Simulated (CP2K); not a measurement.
# AM1 run of BHBrO (SMILES O[B]Br)

Aim: the vertical ionisation energy of BHBrO at AM1, from 2 runs. 

Program for the calculation: CP2K 2026.2.

6 further runs of the same task are left out: 1 that didn't finish, 5 set aside as unsound or not needed.

**1. The structure to begin with**

The species is BHBrO (4 atoms), meant as a doublet with charge 0. As SMILES, `O[B]Br`. Geometry: relaxed at GFN2-xTB.

Bond lengths: O1–B2 1.301 Å, B2–Br3 1.926 Å, O1–H4 0.967 Å. Angles: O1–B2–Br3 123.8°, B2–O1–H4 126.6°.

**2. The energy at AM1**

run.inp reads:

```
&GLOBAL
    PROJECT run
    RUN_TYPE ENERGY
    PRINT_LEVEL MEDIUM
&END GLOBAL
&FORCE_EVAL
    METHOD QUICKSTEP
    &DFT
        MULTIPLICITY 2
        UNRESTRICTED_KOHN_SHAM T
        &QS
            METHOD AM1
            EPS_DEFAULT 1.0E-10
            &SE
                &COULOMB
                    CUTOFF [angstrom] 50
                    RC_RANGE [angstrom] 0
                &END COULOMB
                &EXCHANGE
                    CUTOFF [angstrom] 50
                    RC_RANGE [angstrom] 0
                &END EXCHANGE
            &END SE
        &END QS
        &POISSON
            PERIODIC NONE
            POISSON_SOLVER ANALYTIC
        &END POISSON
        &SCF
            SCF_GUESS ATOMIC
            EPS_SCF 1.0E-07
            MAX_SCF 30
            &OT
                MINIMIZER DIIS
                PRECONDITIONER FULL_ALL
            &END OT
            &OUTER_SCF
                EPS_SCF 1.0E-07
                MAX_SCF 8
            &END OUTER_SCF
        &END SCF
        &PRINT
            &MOMENTS
                PERIODIC F
                REFERENCE COM
                MAX_MOMENT 1
            &END MOMENTS
            &MO_CUBES
                NLUMO 5
                NHOMO -1
                WRITE_CUBE F
            &END MO_CUBES
            &HIRSHFELD OFF
            &END HIRSHFELD
        &END PRINT
    &END DFT
    &SUBSYS
        ! box in angstrom
        &CELL
            ABC 9.3 10.6 9.7
            PERIODIC NONE
        &END CELL
        &COORD
            O     -0.457530     0.627250    -0.591420
            B     -0.550440    -0.566950    -0.082530
            Br     0.754770    -1.325070     1.113150
            H      0.253200     1.264770    -0.439200
        &END COORD
        &TOPOLOGY
            &CENTER_COORDINATES
            &END CENTER_COORDINATES
        &END TOPOLOGY
    &END SUBSYS
&END FORCE_EVAL
```

On the command line:

```bash
OMP_NUM_THREADS=1 cp2k.psmp run.inp > run.out
```

Standard output:

```text
CP2K| version string:                                       CP2K version 2026.2
[...]
 GLOBAL| Method name                                                        CP2K
[...]
 GLOBAL| Run type                                                         ENERGY
[...]
                             - Atoms:                                          4
[...]
                             - Spherical basis functions:                     13
[...]
 Number of electrons:                                                          9
[...]
     1 OT DIIS     0.15E+00    0.0     0.20257507       -25.4147108380 -2.54E+01
[...]
     6 OT DIIS     0.15E+00    0.0     0.00000007       -27.8425802453 -9.18E-12
  *** SCF run converged in     6 steps ***
  Core-core repulsion energy [eV]:                            615.50143282952854
  Core Hamiltonian energy [eV]:                             -1259.93635104171153
  Two-electron integral energy [eV]:                         -226.40044079790215
  Electronic energy [eV]:                                   -1373.13657144066269
  Total energy [eV]:                                         -757.63513861113404
  Atomic reference energy [eV]:                               755.41356439438516
  Heat of formation [kcal/mol]:                               -51.23072254645103
[...]
 SE_DIPOLE| Moment [Debye]         -0.37957131      -1.80994398       0.61641057
 SE_DIPOLE| Derivative [a.u.]       0.00000000       0.00000000       0.00000000
 *** WARNING in qs_scf_post_se.F:140 :: Printing of MO cube files not ***
 *** implemented for Semi-Empirical method.                           ***
 ENERGY| Total FORCE_EVAL ( QS ) energy [hartree]            -27.842580245274437
[...]
```

It took 0.85 s on 1 thread of Arm Neoverse V1, shared host.

**3. The singlet cation, same level**

calc.inp reads:

```
&global
   project calc
   run_type ENERGY
   print_level MEDIUM
&end

&force_eval
   method Quickstep
   &dft
      charge 1
      multiplicity 1
      &qs
         method AM1
         eps_default 1.0E-10
         &se
            &coulomb
               cutoff [angstrom] 50
               rc_range [angstrom] 0
            &end
            &exchange
               cutoff [angstrom] 50
               rc_range [angstrom] 0
            &end
         &end
      &end
      &poisson
         periodic NONE
         poisson_solver ANALYTIC
      &end
      &scf
         scf_guess ATOMIC
         eps_scf 1.0E-07
         max_scf 100
         added_mos 8
         &diagonalization
            algorithm STANDARD
         &end
         &mixing
            method DIRECT_P_MIXING
            alpha 0.4
         &end
      &end
      &print
         &moments
            periodic F
            reference COM
            max_moment 1
         &end
         &mo ON
            energies T
            occupation_numbers T
            ndigits 6
            &each
               qs_scf 0
            &end
            add_last NUMERIC
         &end
         &hirshfeld OFF
         &end
      &end
   &end
   ! structure
   &subsys
      ! vacuum box
      &cell
         abc [angstrom] 9.3 10.6 9.7
         periodic NONE
      &end
      &coord
         O     -0.457530     0.627250    -0.591420
         B     -0.550440    -0.566950    -0.082530
         Br     0.754770    -1.325070     1.113150
         H      0.253200     1.264770    -0.439200
      &end
      &topology
         &center_coordinates
         &end
      &end
   &end
&end
```

On the command line:

```bash
OMP_NUM_THREADS=1 cp2k.psmp -i calc.inp > calc.out 2>&1
```

Standard output:

```text
CP2K| version string:                                       CP2K version 2026.2
[...]
 GLOBAL| Method name                                                        CP2K
[...]
 GLOBAL| Run type                                                         ENERGY
[...]
 *** WARNING in qs_environment.F:2210 :: More added MOs requested than     ***
 *** available. The full set of unoccupied MOs will be used. Use           ***
 *** 'ADDED_MOS -1' to always use all available MOs and to get rid of this ***
[...]
                             - Atoms:                                          4
[...]
                             - Spherical basis functions:                     13
[...]
 Number of electrons:                                                         16
[...]
     1 P_Mix/Diag. 0.40E+00    0.0     0.57704922       -24.1603334042 -2.42E+01
[...]
    21 DIIS/Diag.  0.31E-07    0.0     0.00000007       -27.4899445877 -4.97E-14
  *** SCF run converged in    21 steps ***
  Core-core repulsion energy [eV]:                            615.50143282952854
  Core Hamiltonian energy [eV]:                             -1210.70720732387349
  Two-electron integral energy [eV]:                         -305.66731975665402
  Electronic energy [eV]:                                   -1363.54086720220062
  Total energy [eV]:                                         -748.03943437267208
  Atomic reference energy [eV]:                               755.41356439438516
  Heat of formation [kcal/mol]:                               170.05149155750638
[...]
 SE_DIPOLE| Moment [Debye]          1.88683565      -2.67178027       2.47619223
 SE_DIPOLE| Derivative [a.u.]       0.00000000       0.00000000       0.00000000
 ENERGY| Total FORCE_EVAL ( QS ) energy [hartree]            -27.489944587747964
[...]
```

It took 0.3 s on 1 thread of Arm Neoverse V1, shared host.

**4. Results**

At AM1:

```
                                          quantity           value
                       doublet BHBrO: total energy    -27.84258 Eh
                      doublet BHBrO: dipole moment          1.95 D
                  doublet BHBrO: heat of formation  -51.2 kcal/mol
                      singlet cation: total energy    -27.48994 Eh
                       singlet cation: HOMO energy       -18.23 eV
                       singlet cation: LUMO energy        -9.38 eV
                     singlet cation: HOMO–LUMO gap         8.84 eV
                 singlet cation: heat of formation  170.1 kcal/mol
vertical ionisation energy (to the singlet cation)        9.596 eV
```

**Reading.** Removing an electron at fixed nuclei costs 9.60 eV (221 kcal/mol). Only the singlet of the ionised species was computed; a triplet could lie lower.
